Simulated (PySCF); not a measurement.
# C5H9FS2: a tour of settings, part 2 of 3

PySCF 2.14.0. Atoms count from 0. Earlier steps stand in the parts before.

## 5. J couplings: mPW1PW91/IGLO-II

The job: settings as JSON, then the geometry in Å.

```
{"job": {"kind": "j", "xc": "mPW1PW91", "basis": "IGLO-II", "grid": 4}, "charge": 0, "multiplicity": 1}
C     -0.790963    -1.368121    -0.672314
C     -0.463243    -0.450130     0.497616
F     -0.814911    -1.132600     1.669349
C      1.036746    -0.150011     0.633869
C      1.637446     0.661049    -0.504239
S      0.928944     2.347610    -0.554389
S     -0.992615     1.833381    -0.987212
C     -1.325387     0.813841     0.486077
H     -0.131350    -2.232249    -0.670147
H     -0.688722    -0.835975    -1.613359
H     -1.817360    -1.715350    -0.578386
H      1.189047     0.385204     1.575167
H      1.562824    -1.105360     0.708144
H      2.704487     0.804603    -0.343121
H      1.478616     0.194582    -1.475286
H     -2.379768     0.545792     0.442068
H     -1.140789     1.415764     1.376252
```

Method: mPW1PW91/IGLO-II indirect spin-spin coupling, non-relativistic, gas phase.

Output:

```text
coarse grid: 15344 points
cycle   1  E = -1092.1119785135  dE =  9.384e-01  |g| = 5.984e-01  |ddm| = 3.349e+00
cycle   2  E = -1092.0792939872  dE =  3.268e-02  |g| = 7.771e-01  |ddm| = 9.603e-01
cycle   3  E = -1092.1704031920  dE = -9.111e-02  |g| = 1.012e-01  |ddm| = 6.013e-01
cycle   4  E = -1092.1717607527  dE = -1.358e-03  |g| = 4.405e-02  |ddm| = 9.646e-02
cycle   5  E = -1092.1721626089  dE = -4.019e-04  |g| = 7.324e-03  |ddm| = 3.653e-02
cycle   6  E = -1092.1721740259  dE = -1.142e-05  |g| = 3.547e-03  |ddm| = 1.250e-02
cycle   7  E = -1092.1721770035  dE = -2.978e-06  |g| = 6.647e-04  |ddm| = 4.136e-03
final grid: 370632 points
cycle   8  E = -1092.1957846280  dE = -1.023e-04  |g| = 8.030e-03  |ddm| = 4.176e-02
cycle   9  E = -1092.1957770552  dE =  7.573e-06  |g| = 9.378e-03  |ddm| = 1.214e-02
cycle  10  E = -1092.1957945297  dE = -1.747e-05  |g| = 1.752e-03  |ddm| = 8.269e-03
cycle  11  E = -1092.1957951002  dE = -5.706e-07  |g| = 3.574e-04  |ddm| = 1.743e-03
cycle  12  E = -1092.1957951251  dE = -2.481e-08  |g| = 9.093e-05  |ddm| = 3.413e-04
cycle  13  E = -1092.1957951268  dE = -1.709e-09  |g| = 3.405e-05  |ddm| = 1.220e-04
cycle  14  E = -1092.1957951270  dE = -2.287e-10  |g| = 7.608e-06  |ddm| = 3.552e-05
converged SCF energy = -1092.1957951270

Indirect spin-spin couplings (Hz)
  i      j    bonds     total        FC       PSO       DSO        SD
  0 C    1 C    1     39.196    40.166    -1.287     0.317         -
  0 C    2 F    2     22.060    24.139    -2.370     0.057     0.234
  0 C    3 C    2      1.962     2.125    -0.211     0.048         -
  0 C    4 C    3     -0.095    -0.077    -0.060     0.042         -
  0 C    5 S    4      0.227     0.200     0.036    -0.009         -
  0 C    6 S    3      1.005     1.101    -0.106     0.010         -
  0 C    7 C    2      2.022     2.161    -0.197     0.058         -
  0 C    8 H    1    118.954   117.293     0.777     0.885         -
  0 C    9 H    1    117.358   115.733     0.682     0.943         -
  0 C   10 H    1    118.755   117.113     0.749     0.894         -
  0 C   11 H    3      5.392     5.433     0.340    -0.381         -
  0 C   12 H    3      2.679     2.658    -0.124     0.146         -
  0 C   13 H    4     -0.378    -0.366     0.214    -0.226         -
  0 C   14 H    4      0.169     0.092    -0.296     0.373         -
  0 C   15 H    3      2.813     2.761    -0.116     0.167         -
  0 C   16 H    3      4.998     5.027     0.356    -0.385         -
  1 C    2 F    1   -244.668  -289.954    22.997     1.122    21.168
  1 C    3 C    1     38.687    39.470    -1.138     0.355         -
  1 C    4 C    2     -1.122    -1.036    -0.186     0.100         -
  1 C    5 S    3      1.688     1.711    -0.034     0.011         -
  1 C    6 S    2     -0.154     0.151    -0.327     0.023         -
  1 C    7 C    1     39.452    40.161    -1.075     0.366         -
  1 C    8 H    2     -6.070    -5.932    -0.299     0.162         -
  1 C    9 H    2     -0.964    -1.072    -0.143     0.250         -
  1 C   10 H    2     -7.049    -6.941    -0.278     0.171         -
  1 C   11 H    2     -6.696    -6.667    -0.307     0.278         -
  1 C   12 H    2     -6.867    -6.784    -0.334     0.250         -
  1 C   13 H    3      7.719     7.701     0.253    -0.235         -
  1 C   14 H    3      1.810     1.705    -0.197     0.302         -
  1 C   15 H    2     -5.857    -5.794    -0.295     0.232         -
  1 C   16 H    2     -4.497    -4.473    -0.272     0.249         -
  2 F    3 C    2     23.122    25.674    -2.718     0.163     0.003
  2 F    4 C    3     11.471     9.375     1.147    -0.211     1.160
  2 F    6 S    3     -3.710    -6.870     0.729    -0.068     2.499
  2 F    7 C    2     21.084    24.720    -2.967     0.193    -0.863
  2 F    8 H    3      1.913     1.526     0.843    -0.044    -0.412
  2 F    9 H    3     40.535    41.681     0.797    -1.737    -0.206
  2 F   10 H    3     11.285    11.118     0.479     0.367    -0.679
  2 F   11 H    3      7.099     7.014     0.180     0.598    -0.692
  2 F   12 H    3      7.009     6.786     0.520     0.357    -0.654
  2 F   13 H    4      1.410     1.031     1.326    -1.080     0.133
  2 F   14 H    4     -1.069    -0.825     0.700    -0.975     0.031
  2 F   15 H    3      6.254     5.825     0.668     0.325    -0.564
  2 F   16 H    3      4.805     4.547     0.355     0.456    -0.553
  3 C    4 C    1     32.671    33.105    -0.715     0.281         -
  3 C    5 S    2      0.495     0.630    -0.147     0.012         -
  3 C    6 S    3      1.182     1.179    -0.001     0.004         -
  3 C    7 C    2      0.353     0.461    -0.183     0.075         -
  3 C    8 H    3      3.565     3.547    -0.194     0.212         -
  3 C    9 H    3      0.007     0.020    -0.100     0.087         -
  3 C   10 H    3      6.435     6.480     0.309    -0.354         -
  3 C   11 H    1    123.524   122.066     0.263     1.195         -
  3 C   12 H    1    120.256   118.712     0.402     1.141         -
  3 C   13 H    2     -3.541    -3.533    -0.038     0.030         -
  3 C   14 H    2     -2.148    -2.181    -0.025     0.058         -
  3 C   15 H    3      3.942     3.980     0.311    -0.348         -
  3 C   16 H    3      2.132     2.082    -0.175     0.226         -
  4 C    5 S    1    -17.998   -18.592     0.544     0.050         -
  4 C    6 S    2      0.487     0.445     0.035     0.006         -
  4 C    7 C    3     -0.052    -0.038    -0.052     0.037         -
  4 C    9 H    4      0.672     0.644    -0.317     0.345         -
  4 C   10 H    4      0.243     0.260     0.231    -0.248         -
  4 C   11 H    2     -6.201    -6.181    -0.115     0.095         -
  4 C   12 H    2     -2.695    -2.779     0.021     0.063         -
  4 C   13 H    1    128.727   127.490     0.188     1.049         -
  4 C   14 H    1    136.058   134.936    -0.016     1.138         -
  4 C   15 H    4     -0.275    -0.233     0.273    -0.316         -
  4 C   16 H    4      0.549     0.540     0.037    -0.027         -
  5 S    7 C    2      0.844     0.575     0.262     0.008         -
  5 S    9 H    5      0.174    -0.007     0.176     0.006         -
  5 S   11 H    3      0.760     0.823    -0.111     0.049         -
  5 S   12 H    3      2.558     2.727    -0.073    -0.096         -
  5 S   13 H    2      7.097     6.817     0.280     0.001         -
  5 S   14 H    2      0.790     0.853    -0.062    -0.002         -
  5 S   15 H    3      0.820     0.959    -0.017    -0.121         -
  5 S   16 H    3     -0.118    -0.204     0.036     0.050         -
  6 S    7 C    1    -18.463   -19.019     0.501     0.055         -
  6 S    8 H    4      0.323     0.353     0.036    -0.065         -
  6 S    9 H    4      0.361     0.413    -0.177     0.125         -
  6 S   11 H    4      0.334     0.139     0.233    -0.038         -
  6 S   12 H    4      0.798     0.764     0.126    -0.092         -
  6 S   13 H    3      0.851     1.024    -0.048    -0.125         -
  6 S   14 H    3     -0.237    -0.236    -0.045     0.044         -
  6 S   15 H    2      7.393     7.073     0.309     0.011         -
  6 S   16 H    2      0.861     0.853     0.004     0.004         -
  7 C    8 H    3      8.223     8.247     0.323    -0.347         -
  7 C    9 H    3      1.230     1.216    -0.199     0.213         -
  7 C   10 H    3      2.502     2.489    -0.153     0.166         -
  7 C   11 H    3      2.092     2.058    -0.206     0.241         -
  7 C   12 H    3      4.369     4.403     0.301    -0.335         -
  7 C   13 H    4     -0.683    -0.626     0.238    -0.295         -
  7 C   14 H    4      0.723     0.727     0.036    -0.040         -
  7 C   15 H    1    129.770   128.548     0.021     1.202         -
  7 C   16 H    1    138.302   137.212    -0.152     1.242         -
  8 H    9 H    2    -13.828   -13.940     2.098    -1.985         -
  8 H   10 H    2    -13.824   -13.894     2.122    -2.052         -
  8 H   14 H    5      0.160     0.018    -0.960     1.102         -
  8 H   16 H    4      2.566     2.683     1.657    -1.774         -
  9 H   10 H    2    -15.194   -15.325     2.010    -1.879         -
  9 H   11 H    4     -0.507    -0.395     1.387    -1.499         -
  9 H   14 H    5      0.349    -0.056    -2.643     3.048         -
 10 H   11 H    4      1.963     2.086     1.617    -1.740         -
 10 H   12 H    4     -0.301    -0.230     1.150    -1.221         -
 10 H   13 H    5     -0.189    -0.087     1.329    -1.432         -
 10 H   16 H    4     -0.171    -0.105     1.236    -1.302         -
 11 H   12 H    2    -14.336   -14.497     1.518    -1.357         -
 11 H   13 H    3      3.309     3.248    -0.098     0.159         -
 11 H   14 H    3     12.247    12.314     2.241    -2.308         -
 11 H   15 H    4     -0.396    -0.329     1.193    -1.260         -
 12 H   13 H    3      4.556     4.521    -0.118     0.153         -
 12 H   14 H    3      2.192     2.136     0.053     0.003         -
 12 H   15 H    4      1.145     1.275     1.614    -1.744         -
 12 H   16 H    4     -0.352    -0.303     1.224    -1.274         -
 13 H   14 H    2    -14.001   -14.216     1.909    -1.694         -
 13 H   15 H    5      0.735     0.944     1.495    -1.703         -
 14 H   15 H    5     -0.218    -0.045     0.930    -1.103         -
 14 H   16 H    5     -0.276    -0.081     1.050    -1.244         -
 15 H   16 H    2    -13.762   -14.022     1.642    -1.382         -
```

Run time: 1.8 min. Hardware: 1 thread of Arm Neoverse V2, shared host; peak memory 1.1 GiB.

A choice of the couplings up to four bonds, sorted by the number of bonds, with means over like pairs; isotopes 13C, 19F, 1H, 33S:

```tsv
pair	bonds	J (Hz)	Fermi contact (Hz)	dihedral (°)
C1–F2	1	-244.7	-290.0	–
C7–H16	1	138.3	137.2	–
C4–H14	1	136.1	134.9	–
C7–H15	1	129.8	128.5	–
C4–H13	1	128.7	127.5	–
C3–H11	1	123.5	122.1	–
C3–H12	1	120.3	118.7	–
C0–H8	1	118.4	116.7	–
C1–C7	1	39.5	40.2	–
F2–C3	2	23.1	25.7	–
C0–F2	2	22.1	24.1	–
F2–C7	2	21.1	24.7	–
H11–H12	2	-14.3	-14.5	–
H8–H9	2	-14.3	-14.4	–
H13–H14	2	-14.0	-14.2	–
H15–H16	2	-13.8	-14.0	–
S6–H15	2	7.4	7.1	–
S5–H13	2	7.1	6.8	–
F2–H8	3	17.9	18.1	–
H11–H14	3	12.2	12.3	-178
F2–C4	3	11.5	9.4	-177
C1–H13	3	7.7	7.7	-178
F2–H11	3	7.1	7.0	-55
F2–H12	3	7.0	6.8	61
F2–H15	3	6.3	5.8	-62
C0–H11	3	5.4	5.4	-172
C0–H16	3	5.0	5.0	175
F2–H13	4	1.4	1.0	–
H12–H15	4	1.1	1.3	–
F2–H14	4	-1.1	-0.8	–
```

Means hide unlike values in this fixed geometry: F2–H8 from 1.9 to 40.5 Hz. They hold only if the pairs exchange fast.

The spin-dipole term was solved for some atoms only; pairs without it lack that part.

The response was solved for the nuclei of C, F, H alone, so couplings that need other nuclei can be missing.

Quadrupole couplings from the field gradients of the same density:

```tsv
atom	isotope	eQq/h (MHz)	η
S6	33S	50.3	0.60
S5	33S	50.1	0.61
```

Joined with the shifts from before (PBE0/6-311G**, unscaled), the couplings predict the line list below for 400 MHz.

1H NMR δ 2.97 (m, 1H), 2.93 (dd, J = 13.8, 4.8 Hz, 1H), 2.72 (m, 1H), 2.65 (ddd, J = 13.8, 6.3, 1.1 Hz, 1H), 2.17 (m, 1H), 2.09 (m, 1H), 1.64 (d, J = 17.9 Hz, 3H).

(Part 2 of 3 ends here.)
